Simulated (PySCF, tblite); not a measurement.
# C₂H₄F₂: bond homolysis, EPR parameters, part 4 of 4

tblite 0.8.0 and PySCF 2.14.0. Atoms count from 0. Earlier steps stand in the parts before.

## (40) Single point (F radical): M06-2X/aug-pcseg-1

Geometry: atom.

What the job is given:

```
{"job": {"kind": "sp", "xc": "M06-2X", "basis": "aug-pcseg-1", "grid": 3}, "charge": 0, "multiplicity": 2}
F      0.000000     0.000000     0.000000
```

Output:

```text
coarse grid: 5304 points
cycle   1  E = -99.6693012787  dE = -1.705e-01  |g| = 1.277e-01  |ddm| = 6.357e-01
cycle   2  E = -99.6736975547  dE = -4.396e-03  |g| = 9.016e-02  |ddm| = 1.129e-01
cycle   3  E = -99.6763011932  dE = -2.604e-03  |g| = 9.756e-03  |ddm| = 4.919e-02
cycle   4  E = -99.6763737177  dE = -7.252e-05  |g| = 1.807e-03  |ddm| = 9.763e-03
cycle   5  E = -99.6763766922  dE = -2.974e-06  |g| = 1.791e-04  |ddm| = 2.411e-03
final grid: 14264 points
cycle   6  E = -99.6765449422  dE = -6.685e-07  |g| = 4.401e-04  |ddm| = 9.615e-04
cycle   7  E = -99.6765452484  dE = -3.062e-07  |g| = 3.329e-04  |ddm| = 6.549e-04
cycle   8  E = -99.6765454364  dE = -1.880e-07  |g| = 2.478e-04  |ddm| = 3.916e-04
cycle   9  E = -99.6765458389  dE = -4.025e-07  |g| = 2.419e-04  |ddm| = 8.674e-04
cycle  10  E = -99.6765456938  dE =  1.451e-07  |g| = 2.417e-04  |ddm| = 3.131e-04
cycle  11  E = -99.6765200074  dE =  2.569e-05  |g| = 7.711e-04  |ddm| = 7.054e-02
cycle  12  E = -99.6765187366  dE =  1.271e-06  |g| = 8.509e-04  |ddm| = 6.537e-03
cycle  13  E = -99.6765188305  dE = -9.393e-08  |g| = 7.741e-04  |ddm| = 1.640e-04
cycle  14  E = -99.6765174593  dE =  1.371e-06  |g| = 1.333e-04  |ddm| = 1.371e-02
cycle  15  E = -99.6765169625  dE =  4.968e-07  |g| = 1.544e-04  |ddm| = 8.203e-03
cycle  16  E = -99.6765175943  dE = -6.318e-07  |g| = 5.526e-04  |ddm| = 9.537e-03
cycle  17  E = -99.6765177103  dE = -1.161e-07  |g| = 4.951e-04  |ddm| = 5.996e-04
cycle  18  E = -99.6765178594  dE = -1.490e-07  |g| = 3.879e-04  |ddm| = 1.874e-03
cycle  19  E = -99.6765209842  dE = -3.125e-06  |g| = 1.871e-04  |ddm| = 3.359e-02
cycle  20  E = -99.6765210434  dE = -5.914e-08  |g| = 1.975e-04  |ddm| = 1.291e-03
cycle  21  E = -99.6765211662  dE = -1.229e-07  |g| = 4.989e-05  |ddm| = 3.103e-03
cycle  22  E = -99.6765213052  dE = -1.390e-07  |g| = 8.096e-05  |ddm| = 9.925e-03
cycle  23  E = -99.6765213142  dE = -9.019e-09  |g| = 6.937e-05  |ddm| = 1.135e-03
converged SCF energy = -99.6765213142
```

Wall time 0.83 s (1 thread of Arm Neoverse V1, shared host).

## (41) Single point (C2H3F2 radical, [CH2]C(F)F): M06-2X/aug-pcseg-1

Geometry: PBE0-D3(BJ)/def2-SVP.

What the job is given:

```
{"job": {"kind": "sp", "xc": "M06-2X", "basis": "aug-pcseg-1", "grid": 3}, "charge": 0, "multiplicity": 2}
C     -0.664922    -0.239470     0.203469
C      0.739708     0.203775     0.071205
F      1.350263    -0.440901    -0.954734
F      0.802157     1.534150    -0.166326
H     -0.891758    -1.306340     0.172154
H     -1.437281     0.481848     0.473298
H      1.340078     0.000902     0.982573
```

Output:

```text
coarse grid: 28376 points
cycle   1  E = -277.4178976142  dE =  4.566e-01  |g| = 4.197e-01  |ddm| = 2.270e+00
cycle   2  E = -277.4144445780  dE =  3.453e-03  |g| = 4.839e-01  |ddm| = 6.776e-01
cycle   3  E = -277.4912111024  dE = -7.677e-02  |g| = 3.292e-02  |ddm| = 3.579e-01
cycle   4  E = -277.4917766212  dE = -5.655e-04  |g| = 1.529e-02  |ddm| = 5.535e-02
cycle   5  E = -277.4919311583  dE = -1.545e-04  |g| = 4.135e-03  |ddm| = 2.789e-02
cycle   6  E = -277.4919511554  dE = -2.000e-05  |g| = 1.488e-03  |ddm| = 1.058e-02
cycle   7  E = -277.4919536642  dE = -2.509e-06  |g| = 8.546e-04  |ddm| = 4.541e-03
final grid: 86184 points
cycle   8  E = -277.4920139871  dE = -5.309e-06  |g| = 9.667e-04  |ddm| = 1.334e-02
cycle   9  E = -277.4920141807  dE = -1.936e-07  |g| = 9.876e-04  |ddm| = 1.882e-03
cycle  10  E = -277.4920144937  dE = -3.130e-07  |g| = 1.473e-04  |ddm| = 7.306e-04
cycle  11  E = -277.4920145189  dE = -2.524e-08  |g| = 5.861e-05  |ddm| = 4.412e-04
cycle  12  E = -277.4920145218  dE = -2.853e-09  |g| = 1.826e-05  |ddm| = 1.013e-04
converged SCF energy = -277.4920145218
```

Run time: 13 s. Hardware: 1 thread of Arm Neoverse V1, shared host; peak memory 0.59 GiB.

## (42) Bond homolysis: M06-2X/aug-pcseg-1

This step combines the energies above: geometries from PBE0-D3(BJ)/def2-SVP, zero-point and thermal terms from PBE0-D3(BJ)/def2-SVP.

What the job is given:

```
{"job": {"kind": "bd", "cap": 8, "geom": {"xc": "PBE0", "basis": "def2-SVP", "d3": "d3bj", "grid": 1}, "hess": 1, "level": {"xc": "M06-2X", "basis": "aug-pcseg-1", "grid": 3}}, "charge": 0, "multiplicity": 1}
C     -0.737259    -0.227324     0.105600
C      0.692436     0.203778    -0.037244
F      1.344306    -0.616176    -0.895996
F      0.751119     1.457537    -0.544682
H     -1.217654    -0.208524    -0.883162
H     -0.789441    -1.246998     0.510975
H     -1.274593     0.454834     0.778351
H      1.248720     0.200286     0.917749
```

Output (the driver's rows laid out field by field):

```text
homolysis bond by bond, M06-2X/aug-pcseg-1 // PBE0-D3(BJ)/def2-SVP

row 1
  atoms                   1 7
  elements                C H
  length                  1.1052
  fragments               formula C2H3F2, charge 0, multiplicity 2, smiles C[C](F)F, kept yes, pieces 1, point_group Cs, largest_spin C 0.839; formula H, charge 0, multiplicity 2, smiles [H], kept yes, pieces 1
  electronic              442.92
  zero_kelvin             407.55
  enthalpy                413.98
  free_energy             377.61

row 2
  atoms                   0 1
  elements                C C
  length                  1.5001
  fragments               formula CH3, charge 0, multiplicity 2, smiles [CH3], kept yes, pieces 1, point_group D3h, largest_spin C 1.112; formula CHF2, charge 0, multiplicity 2, smiles F[CH]F, kept yes, pieces 1, point_group Cs, largest_spin C 0.866
  electronic              437.1
  zero_kelvin             405.93
  enthalpy                413.5
  free_energy             362.59

row 3
  atoms                   1 2
  elements                C F
  length                  1.3545
  fragments               formula C2H4F, charge 0, multiplicity 2, smiles C[CH]F, kept yes, pieces 1, point_group C1, largest_spin C 0.927; formula F, charge 0, multiplicity 2, smiles [F], kept yes, pieces 1
  electronic              524.97
  zero_kelvin             505.82
  enthalpy                511.55
  free_energy             466.26

row 4
  atoms                   0 4
  elements                C H
  length                  1.0994
  fragments               formula C2H3F2, charge 0, multiplicity 2, smiles [CH2]C(F)F, kept yes, pieces 1, point_group C1, largest_spin C 1.046; formula H, charge 0, multiplicity 2, smiles [H], kept yes, pieces 1
  electronic              462.6
  zero_kelvin             422.43
  enthalpy                430.03
  free_energy             391.15
```

It took 51 s on 1 thread of Arm Neoverse V1, shared host; peak memory 0.59 GiB.

Dissociation energies (kJ/mol, gas phase, 298 K for the thermal columns):

| bond | fragments | electronic | enthalpy | free energy |
| --- | --- | --- | --- | --- |
| C1–H7 | C[C](F)F + [H] | 442.9 | 414.0 | 377.6 |
| C0–C1 | [CH3] + F[CH]F | 437.1 | 413.5 | 362.6 |
| C1–F2 | C[CH]F + [F] | 525.0 | 511.6 | 466.3 |
| C0–H4 | [CH2]C(F)F + [H] | 462.6 | 430.0 | 391.1 |

## (43) Single point (C₂H₄F₂): wB97X-D3(BJ)/def2-TZVP

Geometry: PBE0-D3(BJ)/def2-SVP.

What the job is given:

```
{"job": {"kind": "sp", "xc": "wB97X", "basis": "def2-TZVP", "d3": "d3bj", "grid": 1}, "charge": 0, "multiplicity": 1}
C     -0.737259    -0.227324     0.105600
C      0.692436     0.203778    -0.037244
F      1.344306    -0.616176    -0.895996
F      0.751119     1.457537    -0.544682
H     -1.217654    -0.208524    -0.883162
H     -0.789441    -1.246998     0.510975
H     -1.274593     0.454834     0.778351
H      1.248720     0.200286     0.917749
```

Output:

```text
final grid: 30848 points
cycle   1  E = -278.3896541396  dE =  4.648e-01  |g| = 7.421e-01  |ddm| = 1.890e+00
cycle   2  E = -278.3909520233  dE = -1.298e-03  |g| = 8.234e-01  |ddm| = 6.808e-01
cycle   3  E = -278.4851699790  dE = -9.422e-02  |g| = 4.332e-02  |ddm| = 3.140e-01
cycle   4  E = -278.4854987546  dE = -3.288e-04  |g| = 1.713e-02  |ddm| = 3.473e-02
cycle   5  E = -278.4855626629  dE = -6.391e-05  |g| = 3.400e-03  |ddm| = 1.594e-02
cycle   6  E = -278.4855657979  dE = -3.135e-06  |g| = 5.110e-04  |ddm| = 3.511e-03
cycle   7  E = -278.4855659328  dE = -1.349e-07  |g| = 1.745e-04  |ddm| = 1.094e-03
cycle   8  E = -278.4855659414  dE = -8.553e-09  |g| = 6.063e-05  |ddm| = 2.803e-04
converged SCF energy = -278.4855659414
```

Run time: 2.7 s. Hardware: 1 thread of Arm Neoverse V1, shared host.

## (44) Single point (C2H3F2 radical, C[C](F)F): wB97X-D3(BJ)/def2-TZVP

Geometry: PBE0-D3(BJ)/def2-SVP.

What the job is given:

```
{"job": {"kind": "sp", "xc": "wB97X", "basis": "def2-TZVP", "d3": "d3bj", "grid": 1}, "charge": 0, "multiplicity": 2}
C     -0.651916    -0.371030     0.131483
C      0.584472     0.373931    -0.204950
F      1.329566    -0.162098    -1.164676
F      0.424845     1.672706    -0.425569
H     -1.345006    -0.381857    -0.730722
H     -0.408204    -1.408617     0.394753
H     -1.159264     0.105361     0.980562
```

Output:

```text
final grid: 28376 points
cycle   1  E = -277.7249978938  dE =  5.080e-01  |g| = 4.870e-01  |ddm| = 1.698e+00
cycle   2  E = -277.7300985964  dE = -5.101e-03  |g| = 5.365e-01  |ddm| = 5.877e-01
cycle   3  E = -277.8115918311  dE = -8.149e-02  |g| = 3.927e-02  |ddm| = 2.092e-01
cycle   4  E = -277.8123771382  dE = -7.853e-04  |g| = 1.450e-02  |ddm| = 5.006e-02
cycle   5  E = -277.8125679314  dE = -1.908e-04  |g| = 4.295e-03  |ddm| = 5.001e-02
cycle   6  E = -277.8125912897  dE = -2.336e-05  |g| = 1.565e-03  |ddm| = 1.675e-02
cycle   7  E = -277.8125952518  dE = -3.962e-06  |g| = 5.301e-04  |ddm| = 9.150e-03
cycle   8  E = -277.8125956137  dE = -3.619e-07  |g| = 2.056e-04  |ddm| = 2.454e-03
cycle   9  E = -277.8125956564  dE = -4.271e-08  |g| = 8.283e-05  |ddm| = 5.323e-04
cycle  10  E = -277.8125956600  dE = -3.571e-09  |g| = 3.979e-05  |ddm| = 1.021e-04
converged SCF energy = -277.8125956600
```

Wall time 5.5 s (1 thread of Arm Neoverse V1, shared host); peak memory 0.5 GiB.

## (45) Single point (H radical): wB97X-D3(BJ)/def2-TZVP

Geometry: atom.

What the job is given:

```
{"job": {"kind": "sp", "xc": "wB97X", "basis": "def2-TZVP", "d3": "d3bj", "grid": 1}, "charge": 0, "multiplicity": 2}
H      0.000000     0.000000     0.000000
```

Output:

```text
final grid: 2472 points
cycle   1  E = -0.5018481916  dE = -1.241e-01  |g| = 4.594e-02  |ddm| = 3.720e-01
cycle   2  E = -0.5048294600  dE = -2.981e-03  |g| = 1.126e-02  |ddm| = 9.248e-02
cycle   3  E = -0.5050499359  dE = -2.205e-04  |g| = 9.296e-04  |ddm| = 3.441e-02
cycle   4  E = -0.5050507998  dE = -8.640e-07  |g| = 1.071e-05  |ddm| = 2.650e-03
cycle   5  E = -0.5050508000  dE = -2.047e-10  |g| = 1.033e-08  |ddm| = 3.633e-05
converged SCF energy = -0.5050508000
```

Wall time 0.05 s (1 thread of Arm Neoverse V1, shared host).

## (46) Single point (CH₃ radical): wB97X-D3(BJ)/def2-TZVP

Geometry: PBE0-D3(BJ)/def2-SVP.

What the job is given:

```
{"job": {"kind": "sp", "xc": "wB97X", "basis": "def2-TZVP", "d3": "d3bj", "grid": 1}, "charge": 0, "multiplicity": 2}
C     -0.999704    -0.304854     0.116437
H     -1.135189    -0.180714    -0.958369
H     -0.671265    -1.264184     0.517441
H     -1.191707     0.530665     0.790268
```

Output:

```text
final grid: 12600 points
cycle   1  E = -39.8717551686  dE = -2.285e-01  |g| = 6.774e-02  |ddm| = 8.132e-01
cycle   2  E = -39.8745269200  dE = -2.772e-03  |g| = 1.508e-02  |ddm| = 5.325e-02
cycle   3  E = -39.8747362433  dE = -2.093e-04  |g| = 6.311e-03  |ddm| = 1.758e-02
cycle   4  E = -39.8747650270  dE = -2.878e-05  |g| = 2.272e-03  |ddm| = 4.988e-03
cycle   5  E = -39.8747727223  dE = -7.695e-06  |g| = 5.428e-04  |ddm| = 3.749e-03
cycle   6  E = -39.8747732738  dE = -5.515e-07  |g| = 4.781e-05  |ddm| = 1.248e-03
cycle   7  E = -39.8747732779  dE = -4.072e-09  |g| = 5.818e-06  |ddm| = 1.345e-04
converged SCF energy = -39.8747732779
```

Run time: 0.45 s. Hardware: 1 thread of Arm Neoverse V1, shared host.

## (47) Single point (CHF₂ radical): wB97X-D3(BJ)/def2-TZVP

Geometry: PBE0-D3(BJ)/def2-SVP.

What the job is given:

```
{"job": {"kind": "sp", "xc": "wB97X", "basis": "def2-TZVP", "d3": "d3bj", "grid": 1}, "charge": 0, "multiplicity": 2}
C      1.048182     0.233468    -0.386488
F      0.237531     1.270447    -0.333422
F      0.655590    -0.736535     0.413097
H      2.115614     0.487582    -0.298977
```

Output:

```text
final grid: 18256 points
cycle   1  E = -238.3669134791  dE =  3.604e-01  |g| = 4.714e-01  |ddm| = 1.192e+00
cycle   2  E = -238.3719429616  dE = -5.029e-03  |g| = 5.166e-01  |ddm| = 4.549e-01
cycle   3  E = -238.4475084817  dE = -7.557e-02  |g| = 3.890e-02  |ddm| = 1.889e-01
cycle   4  E = -238.4481572344  dE = -6.488e-04  |g| = 1.169e-02  |ddm| = 2.963e-02
cycle   5  E = -238.4483056254  dE = -1.484e-04  |g| = 3.323e-03  |ddm| = 2.672e-02
cycle   6  E = -238.4483244936  dE = -1.887e-05  |g| = 1.218e-03  |ddm| = 9.327e-03
cycle   7  E = -238.4483274621  dE = -2.969e-06  |g| = 3.021e-04  |ddm| = 4.664e-03
cycle   8  E = -238.4483276142  dE = -1.521e-07  |g| = 1.171e-04  |ddm| = 7.967e-04
cycle   9  E = -238.4483276219  dE = -7.745e-09  |g| = 6.956e-05  |ddm| = 1.187e-04
converged SCF energy = -238.4483276219
```

Run time: 1.9 s. Hardware: 1 thread of Arm Neoverse V1, shared host.

## (48) Single point (C2H4F radical): wB97X-D3(BJ)/def2-TZVP

Geometry: PBE0-D3(BJ)/def2-SVP.

What the job is given:

```
{"job": {"kind": "sp", "xc": "wB97X", "basis": "def2-TZVP", "d3": "d3bj", "grid": 1}, "charge": 0, "multiplicity": 2}
C     -0.727949    -0.246527     0.070305
C      0.613023     0.367554     0.078298
F      0.684266     1.621263    -0.379799
H     -1.174873    -0.206962    -0.936916
H     -0.666843    -1.298698     0.382690
H     -1.429730     0.270238     0.755562
H      1.381069     0.135945     0.823989
```

Output:

```text
final grid: 25552 points
cycle   1  E = -178.4764012475  dE =  2.066e-01  |g| = 3.220e-01  |ddm| = 1.318e+00
cycle   2  E = -178.4814156406  dE = -5.014e-03  |g| = 3.524e-01  |ddm| = 3.191e-01
cycle   3  E = -178.5159894929  dE = -3.457e-02  |g| = 3.091e-02  |ddm| = 1.540e-01
cycle   4  E = -178.5164973672  dE = -5.079e-04  |g| = 1.114e-02  |ddm| = 2.764e-02
cycle   5  E = -178.5166041170  dE = -1.067e-04  |g| = 3.846e-03  |ddm| = 1.869e-02
cycle   6  E = -178.5166188170  dE = -1.470e-05  |g| = 1.215e-03  |ddm| = 5.639e-03
cycle   7  E = -178.5166213317  dE = -2.515e-06  |g| = 3.210e-04  |ddm| = 3.509e-03
cycle   8  E = -178.5166214615  dE = -1.298e-07  |g| = 1.350e-04  |ddm| = 7.557e-04
cycle   9  E = -178.5166214779  dE = -1.643e-08  |g| = 3.374e-05  |ddm| = 2.174e-04
cycle  10  E = -178.5166214795  dE = -1.617e-09  |g| = 8.506e-06  |ddm| = 8.024e-05
converged SCF energy = -178.5166214795
```

Wall time 3.4 s (1 thread of Arm Neoverse V1, shared host).

## (49) Single point (F radical): wB97X-D3(BJ)/def2-TZVP

Geometry: atom.

What the job is given:

```
{"job": {"kind": "sp", "xc": "wB97X", "basis": "def2-TZVP", "d3": "d3bj", "grid": 1}, "charge": 0, "multiplicity": 2}
F      0.000000     0.000000     0.000000
```

Output:

```text
final grid: 5304 points
cycle   1  E = -99.7698574657  dE = -1.814e-01  |g| = 1.195e-01  |ddm| = 4.751e-01
cycle   2  E = -99.7734493386  dE = -3.592e-03  |g| = 3.061e-02  |ddm| = 4.822e-02
cycle   3  E = -99.7736953654  dE = -2.460e-04  |g| = 1.776e-02  |ddm| = 1.976e-02
cycle   4  E = -99.7737817256  dE = -8.636e-05  |g| = 2.269e-03  |ddm| = 7.390e-03
cycle   5  E = -99.7737856796  dE = -3.954e-06  |g| = 3.316e-04  |ddm| = 2.417e-03
cycle   6  E = -99.7737857723  dE = -9.267e-08  |g| = 3.039e-05  |ddm| = 3.954e-04
cycle   7  E = -99.7737857733  dE = -9.718e-10  |g| = 3.980e-06  |ddm| = 4.127e-05
converged SCF energy = -99.7737857733
```

Run time: 0.13 s. Hardware: 1 thread of Arm Neoverse V1, shared host.

## (50) Single point (C₂H₃F₂ radical, [CH2]C(F)F): wB97X-D3(BJ)/def2-TZVP

Geometry: PBE0-D3(BJ)/def2-SVP.

What the job is given:

```
{"job": {"kind": "sp", "xc": "wB97X", "basis": "def2-TZVP", "d3": "d3bj", "grid": 1}, "charge": 0, "multiplicity": 2}
C     -0.664922    -0.239470     0.203469
C      0.739708     0.203775     0.071205
F      1.350263    -0.440901    -0.954734
F      0.802157     1.534150    -0.166326
H     -0.891758    -1.306340     0.172154
H     -1.437281     0.481848     0.473298
H      1.340078     0.000902     0.982573
```

Output:

```text
final grid: 28376 points
cycle   1  E = -277.6996630771  dE =  4.532e-01  |g| = 5.311e-01  |ddm| = 1.321e+00
cycle   2  E = -277.7023436896  dE = -2.681e-03  |g| = 5.949e-01  |ddm| = 4.997e-01
cycle   3  E = -277.8015872650  dE = -9.924e-02  |g| = 3.290e-02  |ddm| = 2.301e-01
cycle   4  E = -277.8021801896  dE = -5.929e-04  |g| = 1.417e-02  |ddm| = 3.300e-02
cycle   5  E = -277.8023267606  dE = -1.466e-04  |g| = 4.016e-03  |ddm| = 1.695e-02
cycle   6  E = -277.8023491031  dE = -2.234e-05  |g| = 1.628e-03  |ddm| = 6.289e-03
cycle   7  E = -277.8023536678  dE = -4.565e-06  |g| = 9.628e-04  |ddm| = 3.072e-03
cycle   8  E = -277.8023544733  dE = -8.055e-07  |g| = 3.326e-04  |ddm| = 1.119e-03
cycle   9  E = -277.8023546539  dE = -1.805e-07  |g| = 9.647e-05  |ddm| = 6.214e-04
cycle  10  E = -277.8023546735  dE = -1.968e-08  |g| = 4.410e-05  |ddm| = 1.849e-04
cycle  11  E = -277.8023546773  dE = -3.813e-09  |g| = 1.949e-05  |ddm| = 8.480e-05
converged SCF energy = -277.8023546773
```

Wall time 5.7 s (1 thread of Arm Neoverse V1, shared host); peak memory 0.53 GiB.

## (51) Bond homolysis: wB97X-D3(BJ)/def2-TZVP

This step combines the energies above: geometries from PBE0-D3(BJ)/def2-SVP, zero-point and thermal terms from PBE0-D3(BJ)/def2-SVP.

What the job is given:

```
{"job": {"kind": "bd", "cap": 8, "geom": {"xc": "PBE0", "basis": "def2-SVP", "d3": "d3bj", "grid": 1}, "hess": 1, "level": {"xc": "wB97X", "basis": "def2-TZVP", "d3": "d3bj", "grid": 1}}, "charge": 0, "multiplicity": 1}
C     -0.737259    -0.227324     0.105600
C      0.692436     0.203778    -0.037244
F      1.344306    -0.616176    -0.895996
F      0.751119     1.457537    -0.544682
H     -1.217654    -0.208524    -0.883162
H     -0.789441    -1.246998     0.510975
H     -1.274593     0.454834     0.778351
H      1.248720     0.200286     0.917749
```

Output (the driver's rows laid out field by field):

```text
homolysis bond by bond, wB97X-D3(BJ)/def2-TZVP // PBE0-D3(BJ)/def2-SVP

row 1
  atoms                   1 7
  elements                C H
  length                  1.1052
  fragments               formula C2H3F2, charge 0, multiplicity 2, smiles C[C](F)F, kept yes, pieces 1, point_group Cs, largest_spin C 0.802; formula H, charge 0, multiplicity 2, smiles [H], kept yes, pieces 1
  electronic              440.87
  zero_kelvin             405.5
  enthalpy                411.93
  free_energy             375.56

row 2
  atoms                   0 1
  elements                C C
  length                  1.5001
  fragments               formula CH3, charge 0, multiplicity 2, smiles [CH3], kept yes, pieces 1, point_group D3h, largest_spin C 1.081; formula CHF2, charge 0, multiplicity 2, smiles F[CH]F, kept yes, pieces 1, point_group Cs, largest_spin C 0.826
  electronic              426.55
  zero_kelvin             395.39
  enthalpy                402.96
  free_energy             352.04

row 3
  atoms                   1 2
  elements                C F
  length                  1.3545
  fragments               formula C2H4F, charge 0, multiplicity 2, smiles C[CH]F, kept yes, pieces 1, point_group C1, largest_spin C 0.893; formula F, charge 0, multiplicity 2, smiles [F], kept yes, pieces 1
  electronic              512.39
  zero_kelvin             493.24
  enthalpy                498.98
  free_energy             453.68

row 4
  atoms                   0 4
  elements                C H
  length                  1.0994
  fragments               formula C2H3F2, charge 0, multiplicity 2, smiles [CH2]C(F)F, kept yes, pieces 1, point_group C1, largest_spin C 1.018; formula H, charge 0, multiplicity 2, smiles [H], kept yes, pieces 1
  electronic              467.76
  zero_kelvin             427.6
  enthalpy                435.19
  free_energy             396.31
```

It took 20 s on 1 thread of Arm Neoverse V1, shared host; peak memory 0.53 GiB.

Dissociation energies (kJ/mol, gas phase, 298 K for the thermal columns):

```
 bond         fragments  electronic  enthalpy  free energy
C1–H7    C[C](F)F + [H]       440.9     411.9        375.6
C0–C1    [CH3] + F[CH]F       426.6     403.0        352.0
C1–F2      C[CH]F + [F]       512.4     499.0        453.7
C0–H4  [CH2]C(F)F + [H]       467.8     435.2        396.3
```

## (52) Results

This closing draws on all 4 parts.

```
                                          quantity                  value
         strongest single infrared mode (GFN2-xTB)  1106 cm⁻¹, 155 km/mol
                      zero-point energy (GFN2-xTB)          36.6 kcal/mol
                                       point group                     Cs
              rotational constants (main isotopes)   9.55, 9.06, 5.22 GHz
      bond enthalpy (ΔH), C1–H7 (M06-2X/def2-TZVP)           414.7 kJ/mol
      bond enthalpy (ΔH), C0–C1 (M06-2X/def2-TZVP)           405.2 kJ/mol
      bond enthalpy (ΔH), C1–F2 (M06-2X/def2-TZVP)           508.1 kJ/mol
      bond enthalpy (ΔH), C0–H4 (M06-2X/def2-TZVP)           434.6 kJ/mol
 bond enthalpy (ΔH), C1–H7 (PBE-D3(BJ)/def2-TZVPD)           394.9 kJ/mol
 bond enthalpy (ΔH), C0–C1 (PBE-D3(BJ)/def2-TZVPD)           392.1 kJ/mol
    bond enthalpy (ΔH), C1–H7 (M06-2X/aug-pcseg-1)           414.0 kJ/mol
    bond enthalpy (ΔH), C0–C1 (M06-2X/aug-pcseg-1)           413.5 kJ/mol
bond enthalpy (ΔH), C1–H7 (wB97X-D3(BJ)/def2-TZVP)           411.9 kJ/mol
bond enthalpy (ΔH), C0–C1 (wB97X-D3(BJ)/def2-TZVP)           403.0 kJ/mol
```

No mode is imaginary among the 18: a minimum at this level. GFN2-xTB is a fitted tight-binding method: band positions and strengths are rough. Its intensities can rank the bands wrongly. Over 6 steps the energy fell by 0.017 eV; of the close pairs, C0–H5 changed most, 1.086 to 1.099 Å (PBE0/def2-SVP). At M06-2X/def2-TZVP the bond enthalpy (ΔH) runs from 405.2 kJ/mol (C0–C1) to 508.1 kJ/mol (C1–F2). At PBE-D3(BJ)/def2-TZVPD the bond enthalpy (ΔH) runs from 392.1 kJ/mol (C0–C1) to 511.0 kJ/mol (C1–F2). At M06-2X/aug-pcseg-1 the bond enthalpy (ΔH) runs from 413.5 kJ/mol (C0–C1) to 511.6 kJ/mol (C1–F2). At wB97X-D3(BJ)/def2-TZVP the bond enthalpy (ΔH) runs from 403.0 kJ/mol (C0–C1) to 499.0 kJ/mol (C1–F2).
